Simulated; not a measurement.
# InPt2: one candidate of a structure search, part 2 of 2

Aim: relax a trial structure of InPt2 and see where it ends.

DFT PBE, scalar-relativistic, plane waves, PAW.

## (4) Relaxation on the finer mesh

The end of the coarse run is made exact in the group found at a tolerance of 0.06 Å and reduced to its primitive cell.

Contents of input.yaml:

```yaml
crystal:
  lattice:
    - [0.0, 3.1038577123, 3.1038577123]
    - [3.1038577123, 0.0, 3.1038577123]
    - [3.1038577123, 3.1038577123, 0.0]
  atoms:
    - { symbol: In, position: [0.0, 0.0, 0.0] }
    - { symbol: Pt, position: [0.25, 0.25, 0.25] }
    - { symbol: Pt, position: [0.75, 0.75, 0.75] }
basis:
  ecutwfc: 420
kpoints:
  mp_grid: { grid: [14, 14, 14] }
hamiltonian:
  xc: pbe
scf:
  occupations: { method: gaussian, width: 0.1 }
output:
  forces: true
  stress: true
  eigenvalues: true
relax:
  adjacent_minimum: "off"
  f_tol: 0.01
  max_steps: 80
  cell: { stress_tol: 0.05 }
```

Command:

```sh
$ dft run input.yaml --threads 1 --pin off --max-ram 2560MiB --backend cpu --events-out ev --progress --plain --runs-dir out
```

Log:

```text
Warning: RAYON_NUM_THREADS=1 ignored (pool sized by the plan → 1); use --threads N
Engine: dft, x86_64-unknown-linux-gnu
Pseudopotentials: kind: paw
Pseudopotential: In, paw, valence charge 13, recommended cutoff 420 eV (normal), In.paw
Pseudopotential: Pt, paw, valence charge 18, recommended cutoff 420 eV (normal), Pt.paw
Functional definition: PBE
  parameter kappa = 0.804
  parameter beta = 0.06672455060314922
  exchange = pbe_x(kappa = kappa, mu = beta*pi^2/3)
  correlation = pbe_c(beta = beta)
Crystal: 3 atoms, lattice volume = 59.805 Å³
Basis set: ecut = 420 eV, 1211 PW (Γ), exchange–correlation on 60×60×60 points (8 copies of the dense FFT grid, shifted against one another)
Bands: 30, of which v1, the nominal top of the filled ones, is band 25 counted from 1 (24 counted from 0)
Symmetry: 48 space group operations
Space group: Fm-3m (ITA 225), of the structure as read, at distance tolerance 3.9e-5 Å
k-points: 104 of 2744
Non-local potential: In, projectors of the file, l = 0: 2, l = 1: 2, l = 2: 2, l = 3: 2
Non-local potential: Pt, projectors of the file, l = 0: 3, l = 1: 2, l = 2: 2, l = 3: 1
PAW form: soft (Blöchl's): semilocal exchange-correlation on the pseudo side does not see the compensation charge
PAW one-centre angular grid: In, 590 points (default); XC on 64 Gauss nodes
PAW one-centre angular grid: Pt, 590 points (default); XC on 64 Gauss nodes
Initial density: superposition of atomic densities (neutral atoms: chi_scale 0, normalization atom), corrected by the library's trained network
Initial wavefunctions: pseudopotential atomic-orbital guess
Functional: x = pbe(κ = 0.804, μ = 0.2195149727645171), c = pbe(β = 0.06672455060314922)
SCF iter   1: F=—  HF=-30644.216213 eV  |F-HF|=—  |Δ(HF+E_count)|=         —  Δρ=1.74e-3  dr2=1.63e-3  ethr=1.77e-3  ⟨swp⟩=6.1  Hψ=11753  notcnv=0
preconditioner: auto → Kerker (q_TF=auto, 2.639 Å⁻¹)  [metal: Δε(μ)=0.080 eV  Ē_g=11.472 eV  σ=0.100 eV  W_gap=0.41  n_scr=14 (ndim 8)  ℏωp=27.6 eV  f_vac=0.035  D(μ)=0.94/eV (n_scr^D=0)]
SCF iter   2: F=—  HF=-30644.217134 eV  |F-HF|=—  |Δ(HF+E_count)|=   9.21e-4  Δρ=9.06e-4  dr2=3.41e-4  ethr=3.33e-6  ⟨swp⟩=3.4  Hψ=7828  notcnv=0
SCF iter   3: F=—  HF=-30644.217364 eV  |F-HF|=—  |Δ(HF+E_count)|=   2.30e-4  Δρ=2.86e-4  dr2=5.47e-5  ethr=6.97e-7  ⟨swp⟩=2.0  Hψ=3919  notcnv=0
SCF iter   4: F=—  HF=-30644.217428 eV  |F-HF|=—  |Δ(HF+E_count)|=   6.47e-5  Δρ=9.89e-5  dr2=1.24e-5  ethr=1.12e-7  ⟨swp⟩=2.0  Hψ=3819  notcnv=0
SCF iter   5: F=—  HF=-30644.217439 eV  |F-HF|=—  |Δ(HF+E_count)|=   1.08e-5  Δρ=3.81e-5  dr2=1.67e-6  ethr=2.53e-8  ⟨swp⟩=2.0  Hψ=3911  notcnv=0
SCF iter   6: F=-30644.217440 eV  HF=-30644.217440 eV  |F-HF|=1.71e-10  |Δ(HF+E_count)|=   7.42e-7  Δρ=8.83e-6  dr2=4.19e-8  ethr=2.04e-10  ⟨swp⟩=6.9  Hψ=13443  notcnv=0
SCF 1 converged in 6 iterations: F = -30644.217440 eV  dr2 = 4.19e-8
relax step   1: F+E_penalty+E_count = -30644.21743984 eV  Δ(F+E_penalty+E_count) = +0.000e0 eV  max|allowed force component| = 4.048e-18 eV/Å  Δτ_max = 0.0000 Å  P = -0.187 GPa  Ω = 59.805 Å³  (6 SCF iters, dr2 threshold 1.00e-7 eV, accepted)
Crystal: 3 atoms, lattice volume = 59.609 Å³
Initial density: handed on by an earlier stage of this run
Initial wavefunctions: those handed on with the density
iter 1 solved again at ethr=1.02e-7 eV; its pass at ethr=3.10e-3 eV (dr2=5.02e-5 eV) is discarded
SCF iter   1: F=—  HF=-30644.217515 eV  |F-HF|=—  |Δ(HF+E_count)|=         —  Δρ=2.90e-4  dr2=6.56e-5  ethr=1.02e-7  ⟨swp⟩=2.0  Hψ=14052  notcnv=0
preconditioner: auto → Kerker (q_TF=auto, 2.641 Å⁻¹)  [metal: Δε(μ)=0.080 eV  Ē_g=11.499 eV  σ=0.100 eV  W_gap=0.41  n_scr=14 (ndim 8)  ℏωp=27.6 eV  f_vac=0.032  D(μ)=0.93/eV (n_scr^D=0)]
SCF iter   2: F=—  HF=-30644.217502 eV  |F-HF|=—  |Δ(HF+E_count)|=   1.36e-5  Δρ=1.06e-4  dr2=6.15e-6  ethr=1.02e-7  ⟨swp⟩=2.0  Hψ=3874  notcnv=0
SCF iter   3: F=—  HF=-30644.217501 eV  |F-HF|=—  |Δ(HF+E_count)|=   6.88e-7  Δρ=4.26e-5  dr2=7.19e-7  ethr=1.25e-8  ⟨swp⟩=2.3  Hψ=3834  notcnv=0
SCF iter   4: F=-30644.217501 eV  HF=-30644.217501 eV  |F-HF|=5.87e-9  |Δ(HF+E_count)|=   1.15e-8  Δρ=5.16e-6  dr2=3.06e-8  ethr=1.78e-10  ⟨swp⟩=5.7  Hψ=12832  notcnv=0
SCF 2 converged in 4 iterations: F = -30644.217501 eV  dr2 = 3.06e-8
relax step   2: F+E_penalty+E_count = -30644.21750116 eV  Δ(F+E_penalty+E_count) = -6.131e-5 eV  max|allowed force component| = 1.542e-17 eV/Å  Δτ_max = 0.0000 Å  P = +0.247 GPa  Ω = 59.609 Å³  energy of the carried Pulay correction = +9.706e-5 eV  (4 SCF iters, dr2 threshold 8.71e-8 eV, rejected (line search))
Crystal: 3 atoms, lattice volume = 59.720 Å³
iter 1 solved again at ethr=3.11e-8 eV; its pass at ethr=3.10e-3 eV (dr2=1.52e-5 eV) is discarded
SCF iter   1: F=—  HF=-30644.217537 eV  |F-HF|=—  |Δ(HF+E_count)|=         —  Δρ=1.64e-4  dr2=2.10e-5  ethr=3.11e-8  ⟨swp⟩=2.0  Hψ=14063  notcnv=0
preconditioner: auto → Kerker (q_TF=auto, 2.640 Å⁻¹)  [metal: Δε(μ)=0.077 eV  Ē_g=11.485 eV  σ=0.100 eV  W_gap=0.40  n_scr=14 (ndim 8)  ℏωp=27.6 eV  f_vac=0.032  D(μ)=0.93/eV (n_scr^D=0)]
SCF iter   2: F=—  HF=-30644.217539 eV  |F-HF|=—  |Δ(HF+E_count)|=   1.94e-6  Δρ=5.97e-5  dr2=1.93e-6  ethr=3.11e-8  ⟨swp⟩=2.0  Hψ=3916  notcnv=0
SCF iter   3: F=—  HF=-30644.217531 eV  |F-HF|=—  |Δ(HF+E_count)|=   7.85e-6  Δρ=2.39e-5  dr2=2.15e-7  ethr=3.95e-9  ⟨swp⟩=2.3  Hψ=3880  notcnv=0
SCF iter   4: F=—  HF=-30644.217531 eV  |F-HF|=—  |Δ(HF+E_count)|=   8.21e-9  Δρ=2.61e-6  dr2=6.85e-9  ethr=4.39e-10  ⟨swp⟩=2.8  Hψ=5408  notcnv=0
SCF iter   5: F=—  HF=-30644.217531 eV  |F-HF|=—  |Δ(HF+E_count)|=  8.44e-10  Δρ=9.68e-7  dr2=7.80e-10  ethr=1.40e-11  ⟨swp⟩=2.2  Hψ=4420  notcnv=0
SCF iter   6: F=—  HF=-30644.217531 eV  |F-HF|=—  |Δ(HF+E_count)|=  2.91e-11  Δρ=4.54e-7  dr2=2.10e-10  ethr=1.59e-12  ⟨swp⟩=2.1  Hψ=4721  notcnv=0
SCF iter   7: F=-30644.217531 eV  HF=-30644.217531 eV  |F-HF|=7.28e-12  |Δ(HF+E_count)|=  2.91e-11  Δρ=1.39e-7  dr2=2.25e-11  ethr=1.00e-12  ⟨swp⟩=5.0  Hψ=14188  notcnv=0
SCF 3 converged in 7 iterations: F = -30644.217531 eV  dr2 = 2.25e-11
relax step   3: F+E_penalty+E_count = -30644.21753106 eV  Δ(F+E_penalty+E_count) = -9.121e-5 eV  max|allowed force component| = 2.506e-17 eV/Å  Δτ_max = 0.0000 Å  P = -0.001 GPa  Ω = 59.720 Å³  energy of the carried Pulay correction = +4.183e-5 eV  (7 SCF iters, accepted)
Initial wavefunctions: pseudopotential atomic-orbital guess (no wavefunctions were taken with the density)
iter 1 solved again at ethr=4.67e-8 eV; its pass at ethr=3.10e-3 eV (dr2=2.29e-5 eV) is discarded
SCF iter   1: F=—  HF=-30644.217492 eV  |F-HF|=—  |Δ(HF+E_count)|=         —  Δρ=3.42e-6  dr2=1.26e-9  ethr=4.67e-8  ⟨swp⟩=4.2  Hψ=21473  notcnv=0
eigensolver tolerance schedule: the retry pair's looser diagonalisation over-reported the residual by 18190.78 of it (diagonalisation noise at 0.38 of the residual, at the tolerance the schedule requests for it); recorded, not acted on — ethr = c·dr2/N_el stays at c = 1.0e-1
SCF iter   2: F=—  HF=-30644.217494 eV  |F-HF|=—  |Δ(HF+E_count)|=   2.53e-6  Δρ=1.66e-6  dr2=3.13e-10  ethr=2.57e-12  ⟨swp⟩=3.2  Hψ=7255  notcnv=0
SCF iter   3: F=—  HF=-30644.217494 eV  |F-HF|=—  |Δ(HF+E_count)|=  1.93e-10  Δρ=3.88e-7  dr2=4.69e-11  ethr=1.00e-12  ⟨swp⟩=2.5  Hψ=5655  notcnv=0
SCF iter   4: F=-30644.217494 eV  HF=-30644.217494 eV  |F-HF|=2.18e-11  |Δ(HF+E_count)|=  1.82e-11  Δρ=1.22e-7  dr2=8.28e-12  ethr=1.00e-12  ⟨swp⟩=5.4  Hψ=12682  notcnv=0
SCF 4 converged in 4 iterations: F = -30644.217494 eV  dr2 = 8.28e-12
relax step   4: F+E_penalty+E_count = -30644.21749407 eV  Δ(F+E_penalty+E_count) = +3.699e-5 eV  max|allowed force component| = 1.966e-17 eV/Å  Δτ_max = 0.0000 Å  P = -0.000 GPa  Ω = 59.720 Å³  stress off target by 3.06e-4 GPa  SCF on the basis re-selected at this cell (its energy is not comparable with the rows above)  (4 SCF iters)
basis re-selected at this cell: Δ(F+E_penalty+E_count) = +3.699e-5 eV, ΔP = +0.000 GPa vs the last step (what re-selecting the basis moved, of the pressure what is left beyond the Pulay correction that the steps carried, after the strain that the cell walked since its last selection, with what the two solves' SCF thresholds leave and, on support functions, any second-order correction that the steps lacked; it is no measure of the basis error at this ecutwfc). This SCF's stress stands 3.06e-4 GPa from its target on what of the cell is left free (relax.cell.stress_tol is 5.00e-2 GPa) and its largest allowed force component is 1.97e-17 eV/Å (relax.f_tol is 1.00e-2 eV/Å): within both
SCF converged after 4 iterations
Free energy (F): -30644.217494 eV
Harris-Foulkes:  -30644.217494 eV  (|F-HF|=2.18e-11)
Internal energy: -30644.212861 eV  (E = F + TS)
E sigma→0 (E₀):  -30644.215177 eV
Entropy (-TS):   -0.004633 eV (-1.544 meV/atom)
Fermi energy:    15.092422 eV
--- Per-component energies (eV) ---
  E_band       = -475.869912
  E_kinetic    = 1521.594629
  E_local      = -5011.188027  (includes V_loc(G=0)·N_el)
  E_nonlocal   = 769.821063
  E_hartree    = 1916.010459
  E_xc         = -738.133578
  E_vxc        = -704.009087  (∫ρ·V_xc dr)
  E_paw        = -23065.420716  (= ΣΔE_a)
  E_vpaw       = -884.110016  (= ΣTr[D̂ρ^β])
  E_aug_tail   = 0.000432  (compensation charges beyond the density's cutoff)
  E_ewald      = -6036.897121
  E_smearing   = -0.004633  (= −TS)
  E_closure    = 0.000000  (closes the sum)
  Σ components = -30644.217494   (vs F -30644.217494, Δ=0.00e0)
--- Forces (eV/Å), atoms counted from 1 ---
  atom   1  In     0.00000000     0.00000000     0.00000000
  atom   2  Pt    -0.00000000     0.00000000     0.00000000
  atom   3  Pt     0.00000000    -0.00000000    -0.00000000
  max |Σ_I F_I| component: 1.39e-17 eV/Å
--- Stress (GPa, compression-positive) ---
       -0.000306       0.000000       0.000000
        0.000000      -0.000306       0.000000
       -0.000000       0.000000      -0.000306
  P = ⅓ Tr σ = -0.0003 GPa (-0.003 kbar)
--- Band table (eV; the first three rows and the last of 104) ---
  k-point 0: bands = ["-82.4583", "-82.4523", "-36.7429", "-36.7429", "-36.7429", "-36.6842", "-36.6842", "-36.6842", "1.2376", "1.2376", "1.2376", "1.3367", "1.3367", "6.1459", "10.9466", "10.9466", "10.9466", "11.4362", "11.4362", "14.1147", "14.1147", "14.1147", "15.0024", "15.0024", "20.6427", "20.8249", "20.8249", "20.8249", "21.3540", "22.3828"]
  k-point 1: bands = ["-82.4582", "-82.4524", "-36.7422", "-36.7422", "-36.7422", "-36.6850", "-36.6849", "-36.6849", "1.2352", "1.2374", "1.2374", "1.3380", "1.3380", "6.2123", "10.9418", "10.9734", "10.9734", "11.4664", "11.4664", "14.0573", "14.0856", "14.0856", "14.9185", "14.9185", "19.6443", "20.6241", "20.8033", "20.8033", "21.9928", "22.4506"]
  k-point 2: bands = ["-82.4580", "-82.4526", "-36.7400", "-36.7400", "-36.7400", "-36.6874", "-36.6871", "-36.6871", "1.2283", "1.2368", "1.2368", "1.3416", "1.3416", "6.4092", "10.9267", "11.0521", "11.0521", "11.5567", "11.5567", "13.8970", "13.9993", "13.9993", "14.6845", "14.6845", "18.1728", "20.5731", "20.7508", "20.7508", "22.5557", "22.6098"]
  k-point 103: bands = ["-82.4555", "-82.4551", "-36.7530", "-36.7510", "-36.7215", "-36.7061", "-36.6770", "-36.6756", "1.1831", "1.2033", "1.2414", "1.3517", "1.3861", "8.9483", "10.4253", "10.9408", "11.9310", "12.0565", "12.4947", "13.1724", "13.2166", "13.5977", "13.8313", "14.2450", "14.7848", "15.7698", "15.8123", "22.0985", "23.8534", "24.0727"]
--- Relaxed structure (3 steps of the walk, 2 accepted, 1 SCFs on fresh bases) ---
  F+E_penalty+E_count = -30644.21749407 eV   max|allowed force component| = 1.966e-17 eV/Å   (the final SCF, on the basis selected at the relaxed cell)
  cell:  # Å, volume = 59.7205 Å³
    - [1.2738430082238976e-35, 3.1023996544858057, 3.1023996544858057]
    - [3.1023996544858057, -2.547686016447794e-35, 3.1023996544858057]
    - [3.1023996544858057, 3.1023996544858057, -1.6559959106910665e-34]
  atoms:
    - { symbol: In, position: [7.823522638325409e-36, -7.850453869438405e-36, 1.8178581001272472e-36] }
    - { symbol: Pt, position: [0.25, 0.25, 0.25] }
    - { symbol: Pt, position: [0.75, 0.75, 0.75] }
```

Wall time 69 s (1 thread of AMD EPYC, shared host); peak memory 0.48 GiB.

Relaxation path:

| step | E - E(step 1) (eV/cell) | largest force component (eV/Å) | pressure (GPa) | volume (Å³) |
| --- | --- | --- | --- | --- |
| 1 | 0.0000 | 0.0000 | -0.19 | 59.80 |
| 2 | -0.0001 | 0.0000 | 0.25 | 59.61 |
| 3 | -0.0001 | 0.0000 | 0.00 | 59.72 |
| 4 | -0.0001 | 0.0000 | 0.00 | 59.72 |

Step 1 is the start. Step 4 repeats the geometry before it on a plane-wave basis chosen anew for that cell, so its energy need not be comparable with the rows above. Step 2 was tried and not accepted.

Lengths and angles in the start's conventional setting:

|  | before | after | change |
| --- | --- | --- | --- |
| a (Å) | 6.208 | 6.205 | 0.0 % |
| b (Å) | 6.208 | 6.205 | 0.0 % |
| c (Å) | 6.208 | 6.205 | 0.0 % |
| volume (Å³/atom) | 19.93 | 19.91 | -0.1 % |
| shortest distance (Å) | 2.688 | 2.687 | 0.0 % |
| space group (0.01 Å) | Fm-3m | Fm-3m | same |

The run keeps the 48 symmetry operations of the start, so it could not have lowered the symmetry.

## (5) Variant: occupations.method fermi_dirac, occupations.width 0.01

Contents of input.yaml:

```yaml
crystal:
  lattice:
    - [0.0, 3.1023996545, 3.1023996545]
    - [3.1023996545, 0.0, 3.1023996545]
    - [3.1023996545, 3.1023996545, 0.0]
  atoms:
    - { symbol: In, position: [0.0, 0.0, 0.0] }
    - { symbol: Pt, position: [0.25, 0.25, 0.25] }
    - { symbol: Pt, position: [0.75, 0.75, 0.75] }
basis:
  ecutwfc: 420
kpoints:
  mp_grid: { grid: [14, 14, 14] }
hamiltonian:
  xc: pbe
scf:
  occupations: { method: fermi_dirac, width: 0.01 }
output:
  forces: true
  eigenvalues: true
  stress: true
```

Command:

```sh
$ dft run input.yaml --threads 1 --pin off --max-ram 2560MiB --backend cpu --events-out ev --progress --plain --runs-dir out
```

Log, shortened:

```text
Warning: RAYON_NUM_THREADS=1 ignored (pool sized by the plan → 1); use --threads N
[...]
[... 4 set-up lines as earlier in the session ...]
[...]
Crystal: 3 atoms, lattice volume = 59.720 Å³
Basis set: ecut = 420 eV, 1211 PW (Γ), exchange–correlation on 60×60×60 points (8 copies of the dense FFT grid, shifted against one another)
Bands: 30, of which v1, the nominal top of the filled ones, is band 25 counted from 1 (24 counted from 0)
[... 2 set-up lines as earlier in the session ...]
k-points: 104 of 2744
[...]
SCF iter   1: F=—  HF=-30644.213676 eV  |F-HF|=—  |Δ(HF+E_count)|=         —  Δρ=1.73e-3  dr2=1.56e-3  ethr=1.77e-3  ⟨swp⟩=6.1  Hψ=11944  notcnv=0
[...]
SCF iter   6: F=-30644.214948 eV  HF=-30644.214948 eV  |F-HF|=6.04e-9  |Δ(HF+E_count)|=   2.21e-8  Δρ=5.27e-6  dr2=1.97e-8  ethr=2.04e-10  ⟨swp⟩=7.6  Hψ=11867  notcnv=0
[...]
SCF converged after 6 iterations
Free energy (F): -30644.214948 eV
[...]
E sigma→0 (E₀):  -30644.214641 eV
Entropy (-TS):   -0.000613 eV (-0.204 meV/atom)
Fermi energy:    15.075006 eV
[...]
--- Forces (eV/Å), atoms counted from 1 ---
  atom   1  In    -0.00000000     0.00000000     0.00000000
  atom   2  Pt    -0.00000000     0.00000000    -0.00000000
  atom   3  Pt    -0.00000000    -0.00000000    -0.00000000
[...]
--- Stress (GPa, compression-positive) ---
        0.007912       0.000000       0.000000
        0.000000       0.007912      -0.000000
       -0.000000       0.000000       0.007912
  P = ⅓ Tr σ = 0.0079 GPa (0.079 kbar)
--- Band table (eV; the first three rows and the last of 104) ---
[...]
```

Wall time 16 s (1 thread of AMD EPYC, shared host); peak memory 0.49 GiB.

```csv
run,ending,energy change,pressure (GPa),gap (eV),force (eV/Å),cycles,time
step 4,converged,0,0.0,0.00,0.00,-,69 s
variant,converged,+0.2 meV/atom (σ→0),0.0,0.00,0.00,6,16 s
```

Changing the smearing hardly moves the energy: +0.2 meV/atom.

## (6) Results

What follows sums up all 2 parts. Changes of volume or cell count from the first structure of part 1.

| quantity | value |
| --- | --- |
| symmetry at the end (tolerance 0.05 Å) | space group Fm-3m (No. 225) |
| conventional cell | a = 6.205 Å, b = 6.205 Å, c = 6.205 Å, α = 90.00°, β = 90.00°, γ = 90.00° |
| volume | 19.91 Å³/atom |
| energy over the elements | -0.11 eV/atom |
| gap on the mesh | none (metal) |

**Reading.** The space group Fm-3m (No. 225) is kept, and the volume per atom grows by 9.3 % from the first guess. A negative formation energy is needed for stability but isn't enough; other structures and compounds were not set against it here. No finished test with a distortion of lower symmetry is shown, so the end may be a saddle point. The runs treat Pt without spin-orbit coupling.
